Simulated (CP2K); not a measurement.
**CH5BO2 (methylboronic acid): GFN1-xTB**

What is the vertical ionisation energy of CH5BO2 (methylboronic acid) at GFN1-xTB? 

The results are computed with CP2K 2026.2.

3 further runs of the same task are left out: 1 that didn't finish, 2 set aside as unsound or not needed.

### Step 1. The structure to begin with

CH5BO2: 9 atoms, total charge 0, spin state singlet. SMILES: `CB(O)O`. The coordinates come from a GFN2-xTB relaxation. This is one conformer, not always the lowest.

Bond lengths: C1–B2 1.589 Å, B2–O3 1.357 Å, B2–O4 1.357 Å, C1–H5 1.086 Å, C1–H6 1.087 Å, C1–H7 1.085 Å, O3–H8 0.958 Å, O4–H9 0.958 Å. Some angles: C1–B2–O3 118.5°, C1–B2–O4 118.5°, O3–B2–O4 123.0°, B2–C1–H5 111.3°, B2–C1–H6 110.3°, B2–C1–H7 111.5°, B2–O3–H8 117.3°, B2–O4–H9 117.3°, H5–C1–H6 107.0°, H5–C1–H7 108.7°.

### Step 2. Energy and gradient at GFN1-xTB

Contents of molecule.xyz:

```xyz
9

C      0.628940     0.549200    -0.934870
B     -0.162940    -0.153280     0.250200
O     -1.361500    -0.727710    -0.021980
O      0.388350    -0.147590     1.489890
H      0.605990    -0.053990    -1.837160
H      0.171820     1.504480    -1.179930
H      1.663460     0.735940    -0.667040
H     -1.826750    -1.139390     0.707280
H     -0.107360    -0.567650     2.193600
```

Contents of gas.inp:

```
&GLOBAL
  PROJECT gas
  RUN_TYPE ENERGY_FORCE
  PRINT_LEVEL MEDIUM
&END GLOBAL
&FORCE_EVAL
  METHOD QS
  &DFT
    &QS
      METHOD XTB
      EPS_DEFAULT 1.0E-10
      &XTB
        GFN_TYPE TBLITE
        &TBLITE
          METHOD GFN1
        &END TBLITE
        CHECK_ATOMIC_CHARGES F
      &END XTB
    &END QS
    &POISSON
      PERIODIC NONE
      POISSON_SOLVER ANALYTIC
    &END POISSON
    &SCF
      SCF_GUESS ATOMIC
      EPS_SCF 1.0E-07
      MAX_SCF 150
      ADDED_MOS 8
      &DIAGONALIZATION
        ALGORITHM STANDARD
      &END DIAGONALIZATION
      &MIXING
        METHOD DIRECT_P_MIXING
        ALPHA 0.4
      &END MIXING
      &SMEAR ON
        METHOD FERMI_DIRAC
        ELECTRONIC_TEMPERATURE [K] 300
      &END SMEAR
    &END SCF
    &PRINT
      &MOMENTS
        PERIODIC F
        REFERENCE COM
        MAX_MOMENT 1
      &END MOMENTS
      &MO ON
        ENERGIES T
        OCCUPATION_NUMBERS T
        NDIGITS 6
        &EACH
          QS_SCF 0
        &END EACH
        ADD_LAST NUMERIC
      &END MO
      &HIRSHFELD OFF
      &END HIRSHFELD
    &END PRINT
  &END DFT
  &SUBSYS
    &CELL
      ABC 11.5 10.6 12
      PERIODIC NONE
    &END CELL
    &TOPOLOGY
      COORD_FILE_NAME molecule.xyz
      COORD_FILE_FORMAT XYZ
      &CENTER_COORDINATES
      &END CENTER_COORDINATES
    &END TOPOLOGY
  &END SUBSYS
  &PRINT
    &FORCES ON
    &END FORCES
  &END PRINT
&END FORCE_EVAL
```

On the command line:

```
$ OMP_NUM_THREADS=1 cp2k.psmp gas.inp > gas.out
```

The program printed:

```text
CP2K| version string:                                       CP2K version 2026.2
[...]
 GLOBAL| Method name                                                        CP2K
[...]
 GLOBAL| Run type                                                   ENERGY_FORCE
[...]
                             - Atoms:                                          9
[...]
                             - Spherical basis functions:                     26
[...]
 Number of electrons:                                                         24
[...]
  *** SCF run converged in    12 steps ***
[...]
  Fermi energy:                                                -0.19414556696527
[...]
 TB_DIPOLE| Moment [Debye]         -1.04789554      -0.87217390       1.52734497
 TB_DIPOLE| Derivative [a.u.]       0.00000000       0.00000000       0.00000000
[...]
 ENERGY| Total FORCE_EVAL ( QS ) energy [hartree]            -15.727325572675557
 FORCES| Atomic forces [hartree/bohr]
 FORCES|   Atom     x               y               z               |f|
 FORCES|      1 -4.30943978E-03 -3.71103042E-03  6.48770793E-03   8.62747774E-03
 FORCES|      2  1.20009742E-02  1.01658146E-02 -1.74111484E-02   2.34630616E-02
 FORCES|      3 -9.25881099E-03 -4.74323781E-03 -1.62979560E-04   1.04043476E-02
 FORCES|      4  2.43505208E-03 -7.90792648E-04  9.77741751E-03   1.01070631E-02
 FORCES|      5 -3.15687303E-04 -1.99697317E-03 -1.73416452E-03   2.66362289E-03
 FORCES|      6 -1.54595037E-03  2.17803551E-03 -2.18594976E-06   2.67091857E-03
 FORCES|      7  2.32988469E-03  1.54315460E-04  9.85727238E-04   2.53452838E-03
 FORCES|      8 -1.28252362E-03 -7.87242333E-04  3.57840872E-04   1.54682494E-03
 FORCES|      9 -5.34988887E-05 -4.68889187E-04  1.70178491E-03   1.76600993E-03
 FORCES| Sum     2.26327204E-16 -4.46691295E-17  6.96057795E-17
 FORCES| Total atomic force                                       2.40965348E-16
[...]
```

It took 0.32 s on 1 thread of Arm Neoverse V2, shared host.

### Step 3. The doublet cation, same level

molecule.xyz is that of step 2.

Contents of qs.inp:

```
&GLOBAL
    PROJECT qs
    RUN_TYPE ENERGY_FORCE
    PRINT_LEVEL MEDIUM
&END GLOBAL

&FORCE_EVAL
    METHOD Quickstep
    &DFT
        CHARGE 1
        MULTIPLICITY 2
        UKS T
        &QS
            METHOD XTB
            EPS_DEFAULT 1.0E-10
            &XTB
                GFN_TYPE TBLITE
                &TBLITE
                    METHOD GFN1
                &END TBLITE
                CHECK_ATOMIC_CHARGES F
            &END XTB
        &END QS
        &POISSON
            PERIODIC NONE
            POISSON_SOLVER ANALYTIC
        &END POISSON
        &SCF
            SCF_GUESS ATOMIC
            EPS_SCF 1.0E-07
            MAX_SCF 150
            ADDED_MOS 4
            &DIAGONALIZATION
                ALGORITHM STANDARD
            &END DIAGONALIZATION
            &MIXING
                METHOD DIRECT_P_MIXING
                ALPHA 0.4
            &END MIXING
            &SMEAR ON
                METHOD FERMI_DIRAC
                ELECTRONIC_TEMPERATURE [K] 300
            &END SMEAR
        &END SCF
        &PRINT
            &MOMENTS
                PERIODIC F
                REFERENCE COM
                MAX_MOMENT 1
            &END MOMENTS
            &MO ON
                ENERGIES T
                OCCUPATION_NUMBERS T
                NDIGITS 6
                &EACH
                    QS_SCF 0
                &END EACH
                ADD_LAST NUMERIC
            &END MO
            &HIRSHFELD OFF
            &END HIRSHFELD
        &END PRINT
    &END DFT
    &SUBSYS
        &CELL
            ABC [angstrom] 11.5 10.6 12
            PERIODIC NONE
        &END CELL
        &TOPOLOGY
            COORD_FILE_NAME molecule.xyz
            COORD_FILE_FORMAT XYZ
            &CENTER_COORDINATES
            &END CENTER_COORDINATES
        &END TOPOLOGY
    &END SUBSYS
    &PRINT
        &FORCES ON
        &END FORCES
    &END PRINT
&END FORCE_EVAL
```

On the command line:

```
$ OMP_NUM_THREADS=1 cp2k.psmp -i qs.inp > qs.out 2>&1
```

The program printed:

```text
CP2K| version string:                                       CP2K version 2026.2
[...]
 GLOBAL| Method name                                                        CP2K
[...]
 GLOBAL| Run type                                                   ENERGY_FORCE
[...]
                             - Atoms:                                          9
[...]
                             - Spherical basis functions:                     26
[...]
 Number of electrons:                                                         12
[...]
  *** SCF run converged in    17 steps ***
[...]
  Fermi energy:                                                -0.73732311315541
[...]
 TB_DIPOLE| Moment [Debye]          0.28893594       0.34336338      -0.50112359
 TB_DIPOLE| Derivative [a.u.]       0.00000000       0.00000000       0.00000000
[...]
 ENERGY| Total FORCE_EVAL ( QS ) energy [hartree]            -15.132121712951893
 FORCES| Atomic forces [hartree/bohr]
 FORCES|   Atom     x               y               z               |f|
 FORCES|      1  2.54352097E-02  2.23564658E-02 -3.71997406E-02   5.03048920E-02
 FORCES|      2 -3.95912750E-02 -3.42703639E-02  5.83623405E-02   7.84097551E-02
 FORCES|      3  3.11186962E-02  1.99152440E-02 -1.41333009E-02   3.95567996E-02
 FORCES|      4  3.93183846E-03  1.10024568E-02 -3.82732892E-02   4.00169724E-02
 FORCES|      5 -6.49583662E-03 -1.13661562E-02  2.36423957E-03   1.33031962E-02
 FORCES|      6 -1.06275919E-02  2.15848534E-03  8.23405755E-03   1.36163311E-02
 FORCES|      7  2.33164925E-03 -4.42968589E-03  1.17606996E-02   1.27817354E-02
 FORCES|      8 -6.46066523E-03 -3.81172414E-03  1.34135404E-03   7.62027997E-03
 FORCES|      9  3.57975098E-04 -1.55472179E-03  7.54363945E-03   7.71049948E-03
 FORCES| Sum     1.14383329E-17  7.41594286E-17 -1.78676518E-16
 FORCES| Total atomic force                                       1.93793071E-16
[...]
```

It took 0.28 s on 1 thread of Arm Neoverse V2, shared host.

### Step 4. What came out

Level: GFN1-xTB.

| quantity | value |
| --- | --- |
| singlet CH5BO2: total energy | -15.72733 Eh |
| singlet CH5BO2: dipole moment (from atomic charges alone) | 2.05 D |
| singlet CH5BO2: HOMO energy | -12.56 eV |
| singlet CH5BO2: LUMO energy | -4.39 eV |
| singlet CH5BO2: HOMO–LUMO gap | 8.17 eV |
| singlet CH5BO2: largest force on an atom | 1.207 eV/Å |
| doublet cation: total energy | -15.13212 Eh |
| doublet cation: HOMO energy (highest over α and β) | -20.31 eV |
| doublet cation: LUMO energy (lowest over α and β) | -19.82 eV |
| doublet cation: largest force on an atom | 4.032 eV/Å |
| vertical ionisation energy (to the doublet cation) | 16.196 eV |

What this shows: Removing an electron at fixed nuclei costs 16.20 eV (373 kcal/mol). The largest force (singlet CH5BO2) is 1.21 eV/Å: the shape isn't a stationary point for this species at this level. No empirical shift is applied, and without it xTB methods put this difference several eV too high. The dipole (singlet CH5BO2) comes from point charges on the atoms alone, without atomic dipoles, so it is partial.
